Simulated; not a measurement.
# Sc (sc type): how the settings move a single-point run

Aim: see which settings change the result for Sc (sc type), by how much, and at what cost.

Computed with an electronic-structure code (reference: DFT, LDA, all-electron PAW with datasets made for the crystal, scalar-relativistic, unless a step's input says otherwise).

## (1) Starting point

The structure is cubic, space group Pm-3m (No. 221). Conventional cell: a = 2.096 Å, b = 2.096 Å, c = 2.096 Å, α = 90.00°, β = 90.00°, γ = 90.00°. Sc (site symmetry m-3m) has 6 Sc at 2.10 Å in its first shell of neighbours.

Structure file:

```
Sc
1.0
     2.09645    0.00000    0.00000
     0.00000    2.09645    0.00000
     0.00000    0.00000    2.09645
Sc
1
Direct
  0.00000 0.00000 0.00000
```

## (2) The reference run

File input.yaml:

```yaml
crystal:
  lattice:
    - [2.0964456456, 0.0, 0.0]
    - [0.0, 2.0964456456, 0.0]
    - [0.0, 0.0, 2.0964456456]
  atoms:
    - { symbol: Sc, position: [0.0, 0.0, 0.0] }
kpoints:
  mp_grid: { grid: [15, 15, 15] }
scf:
  occupations: { method: fermi_dirac, width: 0.05 }
hamiltonian:
  xc: lda
  pseudopotentials: { kind: all_electron, datasets: crystal }
output:
  forces: true
  stress: true
  eigenvalues: true
```

On the command line:

```
$ dft run input.yaml --threads 1 --pin off --max-ram 2048MiB --backend cpu --events-out ev --progress --plain --runs-dir out
```

From the output:

```text
[...]
Basis set: ecut = 420 eV, 179 PW (Γ)
[...]
k-points: 120 of 3375
[...]
SCF iter   1: F=—  HF=-20744.222567 eV  |F-HF|=—  |Δ(HF+E_count)|=         —  Δρ=1.42e-2  dr2=7.78e-3  ethr=5.64e-5  ⟨swp⟩=4.3  Hψ=8874  notcnv=0
preconditioner: auto → none  [metal: Δε(μ)=0.036 eV  Ē_g=27.724 eV  σ=0.050 eV  W_gap=0.17  n_scr=0 (ndim 8)  ℏωp=36.7 eV  f_vac=0.000  D(μ)=1.11/eV (n_scr^D=18)]
SCF iter   2: F=—  HF=-20744.316766 eV  |F-HF|=—  |Δ(HF+E_count)|=   9.42e-2  Δρ=8.77e-3  dr2=3.93e-3  ethr=5.64e-5  ⟨swp⟩=3.8  Hψ=3988  notcnv=0
[...]
SCF iter   6: F=—  HF=-20744.358242 eV  |F-HF|=—  |Δ(HF+E_count)|=   8.09e-7  Δρ=5.22e-5  dr2=2.06e-7  ethr=7.04e-8  ⟨swp⟩=3.0  Hψ=2455  notcnv=0
SCF iter   7: F=-20744.358242 eV  HF=-20744.358242 eV  |F-HF|=3.29e-9  |Δ(HF+E_count)|=   3.93e-7  Δρ=1.25e-5  dr2=8.89e-9  ethr=1.88e-9  ⟨swp⟩=3.3  Hψ=2485  notcnv=0
[...]
SCF converged after 7 iterations
Free energy (F): -20744.358228 eV
[...]
E sigma→0 (E₀):  -20744.353730 eV
[...]
Fermi energy:    27.110750 eV
[...]
  P = ⅓ Tr σ = 186.8056 GPa (1868.056 kbar)
[...]
```

It took 6.2 s on 1 thread of Arm Neoverse V1, shared host; peak memory 0.33 GiB.

## (3) A further run, with the input changed

input.yaml: that of step 2 with these lines changed.

```diff
@@ -10,3 +10,4 @@
 scf:
-  occupations: { method: fermi_dirac, width: 0.05 }
+  occupations: { method: methfessel_paxton, width: 0.025 }
+  convergence: { dr2_threshold: 0.0001 }
 hamiltonian:
```

On the command line:

```
$ dft run input.yaml --threads 1 --pin off --max-ram 2048MiB --backend cpu --events-out ev --progress --plain --runs-dir out
```

Standard output:

```text
Warning: scf.convergence.dr2_threshold = 1e-4 eV is looser than this run's default, which is 1e-7 eV or tighter. The error in the forces grows as the threshold's square root, so leave the key out unless less accurate forces are enough
Warning: output.stress: scf.convergence.dr2_threshold = 1e-4 eV is looser than the 3.125e-8 eV advised for a printed stress on datasets or a basis made for the crystal, by an estimate of what a threshold leaves in their stress. Set scf.convergence.dr2_threshold to 3.125e-8 eV or tighter
hamiltonian.pseudopotentials.datasets: crystal makes datasets for this crystal and solves the spheres of its atoms anew in each pass: cutoff 420.0 eV, the density's 1680.0 eV; for an error of 0.50 meV an atom under PBE, 0.5 meV for the cell; an energy difference from a run of another recipe may be off by several times the error for the cell, under r2SCAN by more, where some 0.1 meV an atom stays at smaller errors; Sc in spheres of 1.048 Å, 11 of its electrons in bands
band count auto-derived: 11 (N_el = 11.0; filled up to band 6; 10 by the electrons, moments and atoms)
Engine: dft
Pseudopotentials: kind: all_electron
Pseudopotential: Sc, paw, valence charge 11, recommended cutoff 420 eV (normal), Koelling and Harmon's equation, gaussian nucleus
Functional definition: SPW92
  exchange = slater_x
  correlation = pw_c
Crystal: 1 atoms, lattice volume = 9.214 Å³
Basis set: ecut = 420 eV, 179 PW (Γ)
Bands: 11, of which v1, the nominal top of the filled ones, is band 6 counted from 1 (5 counted from 0)
Symmetry: 48 space group operations
Space group: Pm-3m (ITA 221), of the structure as read, at distance tolerance 2.1e-5 Å
k-points: 120 of 3375
Non-local potential: Sc, projectors of the file, l = 0: 2, l = 1: 2, l = 2: 2
PAW form: soft (Blöchl's): semilocal exchange-correlation on the pseudo side does not see the compensation charge
PAW one-centre angular grid: Sc, 590 points (default); XC on its mesh's 1867 points in the sphere
Initial density: superposition of atomic densities (neutral atoms: chi_scale 0, normalization atom)
Initial wavefunctions: pseudopotential atomic-orbital guess
Functional: x = slater, c = lda
iter 1 solved again at ethr=6.52e-5 eV; its pass at ethr=1.00e-1 eV (dr2=7.17e-3 eV) is discarded
SCF iter   1: F=—  HF=-20744.218033 eV  |F-HF|=—  |Δ(HF+E_count)|=         —  Δρ=1.44e-2  dr2=8.98e-3  ethr=6.52e-5  ⟨swp⟩=4.3  Hψ=8825  notcnv=0
preconditioner: auto → none  [insulator: Δε(μ)=0.036 eV  Ē_g=27.724 eV  σ=0.025 eV  W_gap=0.58  n_scr=0 (ndim 8)  ℏωp=36.7 eV  f_vac=0.000  D(μ)=1.33/eV (n_scr^D=18)  ε∞_Penn≈2.8]
SCF iter   2: F=—  HF=-20744.311745 eV  |F-HF|=—  |Δ(HF+E_count)|=   9.37e-2  S|Δr|=    0.00e0  Δρ=9.68e-3  dr2=5.10e-3  ethr=6.52e-5  ⟨swp⟩=3.4  Hψ=3949  notcnv=0
SCF iter   3: F=—  HF=-20744.341308 eV  |F-HF|=—  |Δ(HF+E_count)|=   2.96e-2  S|Δr|=    0.00e0  Δρ=4.41e-3  dr2=1.08e-3  ethr=4.64e-5  ⟨swp⟩=2.0  Hψ=2596  notcnv=0  defer=1
iter 4 solved again at ethr=6.34e-7 eV; its pass at ethr=9.79e-6 eV (dr2=6.97e-5 eV) is discarded
SCF iter   4: F=—  HF=-20744.352361 eV  |F-HF|=—  |Δ(HF+E_count)|=   1.11e-2  S|Δr|=    0.00e0  Δρ=1.00e-3  dr2=7.28e-5  ethr=6.34e-7  ⟨swp⟩=3.0  Hψ=7195  notcnv=0  defer=1
SCF iter   5: F=-20744.352339 eV  HF=-20744.352354 eV  |F-HF|=1.52e-5  |Δ(HF+E_count)|=   6.93e-6  S|Δr|=    0.00e0  Δρ=5.44e-4  dr2=1.90e-5  ethr=6.34e-7  ⟨swp⟩=3.0  Hψ=2403  notcnv=0
423 of the run's printed levels, from -22.39 eV on, may lie off, as they stand: their residual norms reach 0.013 eV (residual_norms_ev in the JSON report holds each one's)
SCF 1 converged in 5 iterations: F = -20744.352334 eV  dr2 = 1.90e-5
  Residual-converged pass: ⟨swp⟩=3.8  Hψ=2810  notcnv=0  max |occ|·‖R‖ = 2.1e-4 eV (tolerance 2.1e-4 eV)  dr2=1.93e-5  dr2_onsite=2.91e-5  max |Δocc| = 1.7e-7
SCF converged after 5 iterations
Stability not checked: this state was not tested for a lower state beside it, because cold or Methfessel-Paxton smearing, or corrected tetrahedra, fill the levels in a way that the test cannot read (fill_not_monotonic; see scf.lower_state_search)
Free energy (F): -20744.352334 eV
Harris-Foulkes:  -20744.352349 eV  (|F-HF|=1.52e-5)
Internal energy: -20744.352033 eV  (E = F + TS)
E sigma→0 (E₀):  -20744.352258 eV
Entropy (-TS):   -0.000301 eV (-0.301 meV/atom)
Past the cutoff: the bands carry plane waves up to 1.75 times it, of which those up to 1.5 times it add -0.000680 eV an atom, each by itself; the spheres take 0.000520 eV an atom off the energy for waves past 1.75 times it
By the cutoff:   a pressure is off by up to 0.015 GPa (1.2 times the spheres' own share and the shells' term, over an atom's volume, and 0.004 GPa: a bound that held against runs at twice the plane waves)
Past the cutoffs: a stress includes 0.0066 GPa for waves and charges beyond them, in addition to the slope of what the spheres take
In the spheres:  the bands' charges fall short by 1.0e-6 e at most (sound up to 1e-3)
Fermi energy:    27.102262 eV
--- Per-component energies (eV) ---
  The terms above E_closure are by the made datasets' own strengths, without shells solved beside the bands.
--- Forces (eV/Å), atoms counted from 1 ---
  atom   1  Sc     0.00000000     0.00000000     0.00000000
  max |Σ_I F_I| component: 4.11e-33 eV/Å
--- Stress (GPa, compression-positive) ---
      186.760248      -0.000000       0.000000
       -0.000000     186.760248       0.000000
        0.000000       0.000000     186.760248
  P = ⅓ Tr σ = 186.7602 GPa (1867.602 kbar)
--- Band table (eV; the first three rows and the last of 120) ---
  k-point 0: bands = ["-23.1909", "2.7434", "2.7434", "2.7434", "23.7955", "23.9828", "23.9828", "37.2648", "37.2648"]
  k-point 1: bands = ["-23.1254", "2.3596", "2.7751", "2.7751", "23.9567", "24.0515", "24.4559", "36.9329", "36.9329"]
  k-point 2: bands = ["-22.9358", "1.3418", "2.8656", "2.8656", "24.2503", "24.3096", "25.8408", "36.0631", "36.0631"]
  k-point 119: bands = ["-18.1920", "-1.5126", "-1.5108", "-1.5108", "23.3055", "23.4487", "23.4487", "36.5213", "40.6769"]
```

It took 5.7 s on 1 thread of Arm Neoverse V1, shared host; peak memory 0.33 GiB.

## (4) A look at that input

This run ends as converged, with warnings (crystal datasets made, force scf threshold loose, printed levels off). Its log warns: «scf.convergence.dr2_threshold = 1e-4 eV is looser than this run's default, which is 1e-7 eV or tighter. The error in the forces grows as the threshold's square root ...»

In the input, scf.convergence.dr2_threshold is 0.0001. The tolerance lets an unconverged density pass as converged.

The way back: delete scf.convergence.dr2_threshold (the default then holds).

Changing the smearing and convergence setting moves the energy by +1.5 meV/atom (σ→0 values). Cost: 5 SCF cycles against 7.

## (5) Changed: mp_grid.shift [0.5, 0.5, 0.5]

input.yaml: that of step 2 with these lines changed.

```diff
@@ -8,3 +8,3 @@
 kpoints:
-  mp_grid: { grid: [15, 15, 15] }
+  mp_grid: { grid: [15, 15, 15], shift: [0.5, 0.5, 0.5] }
 scf:
```

On the command line:

```
$ dft run input.yaml --threads 1 --pin off --max-ram 2048MiB --backend cpu --events-out ev --progress --plain --runs-dir out
```

Standard output:

```text
hamiltonian.pseudopotentials.datasets: crystal makes datasets for this crystal and solves the spheres of its atoms anew in each pass: cutoff 420.0 eV, the density's 1680.0 eV; for an error of 0.50 meV an atom under PBE, 0.5 meV for the cell; an energy difference from a run of another recipe may be off by several times the error for the cell, under r2SCAN by more, where some 0.1 meV an atom stays at smaller errors; Sc in spheres of 1.048 Å, 11 of its electrons in bands
band count auto-derived: 11 (N_el = 11.0; filled up to band 6; 10 by the electrons, moments and atoms)
[... 6 set-up lines as earlier in the session ...]
Crystal: 1 atoms, lattice volume = 9.214 Å³
Basis set: ecut = 420 eV, 179 PW (Γ)
Bands: 11, of which v1, the nominal top of the filled ones, is band 6 counted from 1 (5 counted from 0)
[... 2 set-up lines as earlier in the session ...]
k-points: 120 of 3375
[... 6 set-up lines as earlier in the session ...]
iter 1 solved again at ethr=4.93e-5 eV; its pass at ethr=1.00e-1 eV (dr2=5.42e-3 eV) is discarded
SCF iter   1: F=—  HF=-20744.214848 eV  |F-HF|=—  |Δ(HF+E_count)|=         —  Δρ=1.41e-2  dr2=6.73e-3  ethr=4.93e-5  ⟨swp⟩=4.5  Hψ=8922  notcnv=0
preconditioner: auto → none  [metal: Δε(μ)=0.035 eV  Ē_g=27.680 eV  σ=0.050 eV  W_gap=0.17  n_scr=0 (ndim 8)  ℏωp=36.7 eV  f_vac=0.000  D(μ)=0.88/eV (n_scr^D=6)]
SCF iter   2: F=—  HF=-20744.309887 eV  |F-HF|=—  |Δ(HF+E_count)|=   9.50e-2  Δρ=8.31e-3  dr2=3.33e-3  ethr=4.93e-5  ⟨swp⟩=3.9  Hψ=3981  notcnv=0
SCF iter   3: F=—  HF=-20744.351226 eV  |F-HF|=—  |Δ(HF+E_count)|=   4.13e-2  Δρ=6.29e-3  dr2=2.48e-3  ethr=3.03e-5  ⟨swp⟩=3.0  Hψ=3188  notcnv=0
iter 4 solved again at ethr=1.10e-6 eV; its pass at ethr=2.26e-5 eV (dr2=1.21e-4 eV) is discarded
SCF iter   4: F=—  HF=-20744.351408 eV  |F-HF|=—  |Δ(HF+E_count)|=   1.81e-4  Δρ=1.37e-3  dr2=1.22e-4  ethr=1.10e-6  ⟨swp⟩=2.0  Hψ=8768  notcnv=0  defer=1
SCF iter   5: F=—  HF=-20744.351378 eV  |F-HF|=—  |Δ(HF+E_count)|=   2.97e-5  Δρ=2.97e-4  dr2=5.44e-6  ethr=1.10e-6  ⟨swp⟩=2.3  Hψ=2059  notcnv=0
SCF iter   6: F=—  HF=-20744.351377 eV  |F-HF|=—  |Δ(HF+E_count)|=   7.34e-7  Δρ=4.86e-5  dr2=1.65e-7  ethr=4.94e-8  ⟨swp⟩=3.1  Hψ=2585  notcnv=0
SCF iter   7: F=-20744.351377 eV  HF=-20744.351377 eV  |F-HF|=1.94e-9  |Δ(HF+E_count)|=   1.49e-7  Δρ=1.03e-5  dr2=5.55e-9  ethr=1.50e-9  ⟨swp⟩=3.2  Hψ=2426  notcnv=0
SCF 1 converged in 7 iterations: F = -20744.351363 eV  dr2 = 5.55e-9
  Residual-converged pass: ⟨swp⟩=4.2  Hψ=3166  notcnv=0  max |occ|·‖R‖ = 3.7e-6 eV (tolerance 3.7e-6 eV)  dr2=6.26e-9  dr2_onsite=8.18e-9  max |Δocc| = 2.1e-10
SCF converged after 7 iterations
Free energy (F): -20744.351363 eV
Harris-Foulkes:  -20744.351363 eV  (|F-HF|=1.94e-9)
Internal energy: -20744.344339 eV  (E = F + TS)
E sigma→0 (E₀):  -20744.347851 eV
Entropy (-TS):   -0.007024 eV (-7.024 meV/atom)
Past the cutoff: the bands carry plane waves up to 1.75 times it, of which those up to 1.5 times it add -0.000693 eV an atom, each by itself; the spheres take 0.000520 eV an atom off the energy for waves past 1.75 times it
By the cutoff:   a pressure is off by up to 0.015 GPa (1.2 times the spheres' own share and the shells' term, over an atom's volume, and 0.004 GPa: a bound that held against runs at twice the plane waves)
Past the cutoffs: a stress includes 0.0066 GPa for waves and charges beyond them, in addition to the slope of what the spheres take
In the spheres:  the bands' charges fall short by 2.1e-6 e at most (sound up to 1e-3)
Fermi energy:    27.139520 eV
--- Per-component energies (eV) ---
  The terms above E_closure are by the made datasets' own strengths, without shells solved beside the bands.
--- Forces (eV/Å), atoms counted from 1 ---
  atom   1  Sc     0.00000000     0.00000000     0.00000000
  max |Σ_I F_I| component: 4.11e-33 eV/Å
--- Stress (GPa, compression-positive) ---
      187.254370       0.000000       0.000000
        0.000000     187.254370      -0.000000
        0.000000      -0.000000     187.254370
  P = ⅓ Tr σ = 187.2544 GPa (1872.544 kbar)
--- Band table (eV; the first three rows and the last of 120) ---
  k-point 0: bands = ["-23.1381", "2.6579", "2.6682", "2.6682", "23.9826", "24.1595", "24.1595", "37.0657", "37.1217"]
  k-point 1: bands = ["-23.0090", "1.9345", "2.7250", "2.7311", "24.2567", "24.2939", "25.1007", "36.4542", "36.4804"]
  k-point 2: bands = ["-22.7644", "0.7082", "2.8427", "2.8480", "24.5481", "24.7032", "26.7793", "35.4223", "35.4377"]
  k-point 119: bands = ["-18.1260", "-1.5343", "-1.5343", "-1.5343", "23.3214", "23.3214", "23.3214", "36.1616", "40.9487"]
```

It took 6.4 s on 1 thread of Arm Neoverse V1, shared host; peak memory 0.34 GiB.

Changing the k-point mesh moves the energy by +6.9 meV/atom, and the pressure goes from 186.8 to 187.3 GPa. The energy is not variational in the mesh, so the sign tells nothing.

## (6) Side by side

| run | ending | energy change | pressure (GPa) | gap (eV) | force (eV/Å) | cycles | time |
| --- | --- | --- | --- | --- | --- | --- | --- |
| reference | converged | 0 | 186.8 | 0.00 | 0.00 | 7 | 6.2 s |
| 1: occupations.method methfessel_paxton, occupations.width 0.025, dr2_threshold 0.0001 | converged | +1.5 meV/atom (σ→0) | 186.8 | 0.00 | 0.00 | 5 | 5.7 s |
| 2: mp_grid.shift [0.5, 0.5, 0.5] | converged | +6.9 meV/atom | 187.3 | 0.00 | 0.00 | 7 | 6.4 s |

Residual by cycle in the longest SCF loop of each run; runs are numbered as in the table. The quantity is the density residual dr2, in eV.

```
cycle  reference    run 1    run 2
    1    0.00778  0.00898  0.00673
    2    0.00393   0.0051  0.00333
    3    0.00422  0.00108  0.00248
    4     1.4e-4   7.3e-5   1.2e-4
    5     7.7e-6   1.9e-5   5.4e-6
    6     2.1e-7        -   1.7e-7
    7     8.9e-9        -   5.6e-9
```

**Reading.** The structure is not at rest: the sound run finds 187 GPa, so these are no properties of the relaxed crystal. 
